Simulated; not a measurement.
# SiN2H5OF (SMILES N[Si](N)(O)F) at HF/3-21G

Aim: the vertical singlet–triplet gap of SiN2H5OF at HF/3-21G, from 2 runs. 

The results are computed with an electronic-structure code.

122 further runs of the same task are left out: 122 set aside as unsound or not needed. Runs told in other sessions of the task aren't counted.

## Step 1: The molecule

SiN2H5OF: 10 atoms, total charge 0, spin state singlet. SMILES: `N[Si](N)(O)F`. The coordinates come from a PBE0-D4/def2-TZVP relaxation. This is one conformer, not always the lowest.

Bond lengths: N1–Si2 1.685 Å, Si2–N3 1.695 Å, Si2–O4 1.637 Å, Si2–F5 1.605 Å, N1–H6 1.004 Å, N1–H7 1.005 Å, N3–H8 1.005 Å, N3–H9 1.005 Å, O4–H10 0.958 Å. Some angles: N1–Si2–N3 109.0°, N1–Si2–O4 103.8°, N1–Si2–F5 116.8°, N3–Si2–O4 119.6°, N3–Si2–F5 102.6°, O4–Si2–F5 105.7°, Si2–N1–H6 122.0°, Si2–N1–H7 121.9°, Si2–N3–H8 121.3°, Si2–N3–H9 121.7°.

## Step 2: The energy at HF/3-21G

run.yaml

```yaml
crystal:
  periodic: [false, false, false]
  atoms:
    - symbol: N
      position_ang: [-0.415800, 1.495400, -0.024800]
    - symbol: Si
      position_ang: [0.063400, -0.096400, -0.298300]
    - symbol: "N"
      position_ang: [-0.488700, -1.065100, 0.977800]
    - symbol: O
      position_ang: [1.671000, 0.022600, -0.585100]
    - symbol: F
      position_ang: [-0.553900, -0.827100, -1.586600]
    - symbol: H
      position_ang: [-1.328300, 1.723100, 0.327300]
    - symbol: H
      position_ang: [0.046600, 2.272000, -0.464100]
    - symbol: H
      position_ang: [-0.741200, -2.027100, 0.831100]
    - symbol: H
      position_ang: [-0.238900, -0.873700, 1.932500]
    - symbol: H
      position_ang: [2.068800, -0.674900, -1.106900]
basis:
  gaussian:
    orbitals: 3-21G.json
hamiltonian:
  xc: hf
accuracy: high
output: {orbitals: {seedname: orbitals}}
```

The basis set 3-21G is read from a file made from the Basis Set Exchange's data (not shown).

On the command line:

```bash
$ dft run run.yaml --threads 1 --pin off --max-ram 3480MiB --events-out events.jsonl --progress --plain --runs-dir runs
```

The program printed:

```text
Warning: RAYON_NUM_THREADS=1 ignored (pool sized by the plan → 1); use --threads N
Functional definition: HF
  name "HF"
  exchange = exact_x
  correlation = 0
1393 factors; integrals over basis functions are off by at most 8.9e-9 eV
mean field evaluation 1: about -15564.9697 eV, gradient 4.6e1 eV
mean field evaluation 2: about -15565.2581 eV, gradient 4.7e1 eV
mean field evaluation 4: about -15569.0067 eV, gradient 1.9e0 eV
mean field evaluation 8: about -15569.0407 eV, gradient 1.6e-1 eV
mean field evaluation 16: about -15569.0408 eV, gradient 4.9e-8 eV
mean field -15569.04081272 eV, -572.1516967927 hartree, gradient 4.9e-8 eV, S^2 0.000000; 0 other end points of the search recorded, 0 dependent functions left out
reference -15569.04081272 eV, -572.1516967927 hartree; 25, 25 occupied and 34, 34 virtual orbitals, 1393 factors
Total energy: -15569.04081272 eV, -572.1516967927 hartree
```

Run time: 0.89 s. Hardware: 1 thread of Arm Neoverse V2, shared host; peak memory 0.14 GiB.

## Step 3: The triplet, same level

input.yaml

```yaml
crystal:
  periodic: [false, false, false]
  atoms:
    - {symbol: "N", position_ang: [-0.415800, 1.495400, -0.024800]}
    - {symbol: Si, position_ang: [0.063400, -0.096400, -0.298300]}
    - {symbol: N, position_ang: [-0.488700, -1.065100, 0.977800]}
    - {symbol: O, position_ang: [1.671000, 0.022600, -0.585100]}
    - {symbol: F, position_ang: [-0.553900, -0.827100, -1.586600]}
    - {symbol: H, position_ang: [-1.328300, 1.723100, 0.327300]}
    - {symbol: H, position_ang: [0.046600, 2.272000, -0.464100]}
    - {symbol: H, position_ang: [-0.741200, -2.027100, 0.831100]}
    - {symbol: H, position_ang: [-0.238900, -0.873700, 1.932500]}
    - {symbol: H, position_ang: [2.068800, -0.674900, -1.106900]}
basis:
  gaussian:
    orbitals: 3-21G.json
magnetization:
  spin_polarized: true
  initial_magnetization: 2
hamiltonian:
  xc: hf
accuracy: high
output: {orbitals: {seedname: orbitals}}
```

The basis set 3-21G is read from a file made from the Basis Set Exchange's data (not shown).

On the command line:

```bash
$ dft run input.yaml --threads 1 --pin off --max-ram 3480MiB --events-out events.jsonl --progress --plain --runs-dir runs
```

The program printed:

```text
Warning: RAYON_NUM_THREADS=1 ignored (pool sized by the plan → 1); use --threads N
[... 4 set-up lines as earlier in the session ...]
1393 factors; integrals over basis functions are off by at most 8.9e-9 eV
mean field evaluation 1: about -15555.9274 eV, gradient 3.1e1 eV
mean field evaluation 2: about -15555.9372 eV, gradient 3.1e1 eV
mean field evaluation 4: about -15560.2500 eV, gradient 4.7e0 eV
mean field evaluation 8: about -15561.4441 eV, gradient 7.1e-1 eV
mean field evaluation 16: about -15561.4607 eV, gradient 2.4e-8 eV
mean field evaluation 32: about -15560.8789 eV, gradient 1.8e0 eV
mean field evaluation 64: about -15561.2980 eV, gradient 1.5e0 eV
mean field evaluation 96: about -15559.3885 eV, gradient 1.4e0 eV
mean field evaluation 128: about -15557.6071 eV, gradient 9.4e0 eV
mean field -15561.46073557 eV, -571.8731340954 hartree, gradient 2.3e-8 eV, S^2 2.004196; 1 other end points of the search recorded, 0 dependent functions left out
reference -15561.46073557 eV, -571.8731340954 hartree; 26, 24 occupied and 33, 35 virtual orbitals, 1393 factors
Total energy: -15561.46073557 eV, -571.8731340954 hartree
```

It took 4.2 s on 1 thread of Arm Neoverse V2, shared host; peak memory 0.19 GiB.

## Step 4: Results

Level: HF/3-21G.

```
                                        quantity          value
                           singlet: total energy  -572.15170 Eh
                            singlet: HOMO energy      -11.08 eV
                            singlet: LUMO energy        6.21 eV
                          singlet: HOMO–LUMO gap       17.29 eV
                           triplet: total energy  -571.87313 Eh
     triplet: HOMO energy (highest over α and β)       -1.83 eV
      triplet: LUMO energy (lowest over α and β)        0.52 eV
                                   triplet: ⟨S²⟩          2.004
vertical energy of the triplet above the singlet       7.580 eV
```

What this shows: At this shape the triplet lies 7.58 eV (731 kJ/mol) above the singlet.
